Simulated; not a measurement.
# HC2: what a guessed cell relaxes into

Aim: relax a trial structure of HC2 and see where it ends.

Program: an electronic-structure code. Level of theory: DFT PBE+D3(BJ), scalar-relativistic, plane waves, PAW. These are calculated values, not measurements.

1 further run of the same task is left out (it didn't finish).

## Step 1: The system as given

The structure is tetragonal, space group P4/mmm (No. 123). Conventional cell: a = 3.025 Å, b = 3.025 Å, c = 3.940 Å, α = 90.00°, β = 90.00°, γ = 90.00°. H (site symmetry 4/mmm) is surrounded by 2 C at 1.11 Å. C (site symmetry 4mm) has 1 H at 1.11 Å in its first shell of neighbours.

Coordinates:

```
CELL_PARAMETERS angstrom
3.02498 0.00000 0.00000
0.00000 3.02498 0.00000
0.00000 0.00000 3.94028
ATOMIC_POSITIONS crystal
H 0.50000 0.50000 0.00000
C 0.50000 0.50000 0.28141
C 0.50000 0.50000 0.71859
```

Recipe of the guess: random cell by space group and Wyckoff sites (P4/mmm, No. 123). Its size is a rough estimate.

## Step 2: A first look at the guess

Contents of input.yaml:

```yaml
crystal:
  lattice:
    - [3.02498249, 0.0, 0.0]
    - [0.0, 3.02498249, 0.0]
    - [0.0, 0.0, 3.94028398]
  atoms:
    - { symbol: H, position: [0.5, 0.5, 0.0] }
    - { symbol: C, position: [0.5, 0.5, 0.28140623] }
    - { symbol: C, position: [0.5, 0.5, 0.71859377] }
basis:
  ecutwfc: 420
kpoints:
  mp_grid: { grid: [6, 6, 4] }
hamiltonian:
  xc: pbe
  dispersion: d3bj
scf:
  occupations: { method: gaussian, width: 0.1 }
  lower_state_search: "off"
output:
  forces: true
  stress: true
  eigenvalues: true
```

On the command line:

```bash
$ dft run input.yaml --threads 1 --pin off --max-ram 2560MiB --backend cpu --events-out ev --progress --plain --runs-dir out
```

The log of the run, shortened:

```text
Warning: RAYON_NUM_THREADS=1 ignored (pool sized by the plan → 1); use --threads N
[...]
Pseudopotentials: kind: paw
Pseudopotential: H, paw, valence charge 1, recommended cutoff 420 eV (normal), H.paw
Pseudopotential: C, paw, valence charge 4, recommended cutoff 420 eV (normal), C.paw
Functional definition: PBE
[...]
Crystal: 3 atoms, lattice volume = 36.056 Å³
Basis set: ecut = 420 eV, 693 PW (Γ), exchange–correlation on 48×48×54 points (8 copies of the dense FFT grid, shifted against one another)
Bands: 9, of which v1, the nominal top of the filled ones, is band 5 counted from 1 (4 counted from 0)
Symmetry: 16 space group operations
Space group: P4/mmm (ITA 123), of the structure as read, at distance tolerance 3.3e-5 Å
[...]
SCF converged after 6 iterations
Free energy (F): -508.044639 eV
[...]
E sigma→0 (E₀):  -508.042291 eV
Entropy (-TS):   -0.004696 eV (-1.565 meV/atom)
Fermi energy:    0.859650 eV
[...]
--- Forces (eV/Å), atoms counted from 1 ---
  atom   1  H      0.00000000     0.00000000     0.00000000
  atom   2  C      0.00000000     0.00000000    11.84108192
  atom   3  C      0.00000000     0.00000000   -11.84108192
[...]
--- Stress (GPa, compression-positive) ---
       -6.840115       0.000000       0.000000
        0.000000      -6.840115       0.000000
        0.000000       0.000000      -6.683771
  P = ⅓ Tr σ = -6.7880 GPa (-67.880 kbar)
--- Band table (eV; the first three rows and the last of 30) ---
  k-point 0: bands = ["-13.5338", "-7.3356", "-4.6854", "0.8056", "0.8056", "4.9807", "4.9807", "7.6897", "10.5167"]
[...]
```

Run time: 2.1 s. Hardware: 1 thread of Intel Xeon at 2.50GHz (Skylake/Cascade Lake), shared host; peak memory 0.29 GiB.

Read-out: pressure -6.8 GPa, largest force 11.84 eV/Å, gap on this mesh none (metal). A cheap, loose relaxation comes first.

## Step 3: Spin check on a coarse mesh

Changes to input.yaml since step 2:

```diff
@@ -7,4 +7,4 @@
     - { symbol: H, position: [0.5, 0.5, 0.0] }
-    - { symbol: C, position: [0.5, 0.5, 0.28140623] }
-    - { symbol: C, position: [0.5, 0.5, 0.71859377] }
+    - { symbol: C, position: [0.5, 0.5, 0.28140623], spin: 1.0 }
+    - { symbol: C, position: [0.5, 0.5, 0.71859377], spin: 1.0 }
 basis:
@@ -23 +23,4 @@
   eigenvalues: true
+  populations: true
+magnetization:
+  spin_polarized: true
```

On the command line:

```bash
$ dft run input.yaml --threads 1 --pin off --max-ram 2560MiB --backend cpu --events-out ev --progress --plain --runs-dir out
```

The log of the run, shortened:

```text
[...]
SCF converged after 21 iterations
Magnetization: -0.0000 μB (4.5000 up, 4.5000 down)
Absolute magnetization: 0.0000 μB (∫|ρ↑−ρ↓|, with the PAW one-centre terms)
Spin contamination: 0.0000 ħ² per cell (⟨S²⟩ above its minimum at these occupations)
Per-site moments (μB) at R_I (Å): [(3.363100644306218e-8, 0.45738843972574295), (-9.572334419973558e-8, 0.457388439725743), (-9.572334420685936e-8, 0.45738843972574295)]
[...]
        0.000000       0.000000      -6.683850
  P = ⅓ Tr σ = -6.7880 GPa (-67.880 kbar)
--- Band table (eV; the first three rows and the last of 60) ---
  k-point 0 ↑: bands = ["-13.5339", "-7.3357", "-4.6855", "0.8056", "0.8056", "4.9807", "4.9807", "7.6895", "10.5167", "13.3087"]
[...]
--- Löwdin populations: 3 sites ---
  site symbol       q [e]    m [muB]
     0      H      0.7561     0.0000
     1      C      4.0701    -0.0000
     2      C      4.0701    -0.0000
  spilling = 0.011531 (of n_electrons = 9.000000)
```

Run time: 7.4 s. Hardware: 1 thread of Intel Xeon at 2.50GHz (Skylake/Cascade Lake), shared host; peak memory 0.29 GiB.

By site:

```tsv
atom	Löwdin electrons
H1	0.76
C2	4.07
C3	4.07
```

The same cell is solved with trial moments on C. The largest site moment that stays is 0.00 μB and the cell's total 0.00 μB. The workflow keeps spin only above 0.25 μB on a site, so the next run goes without spin.

(Continued in part 2 of 3.)
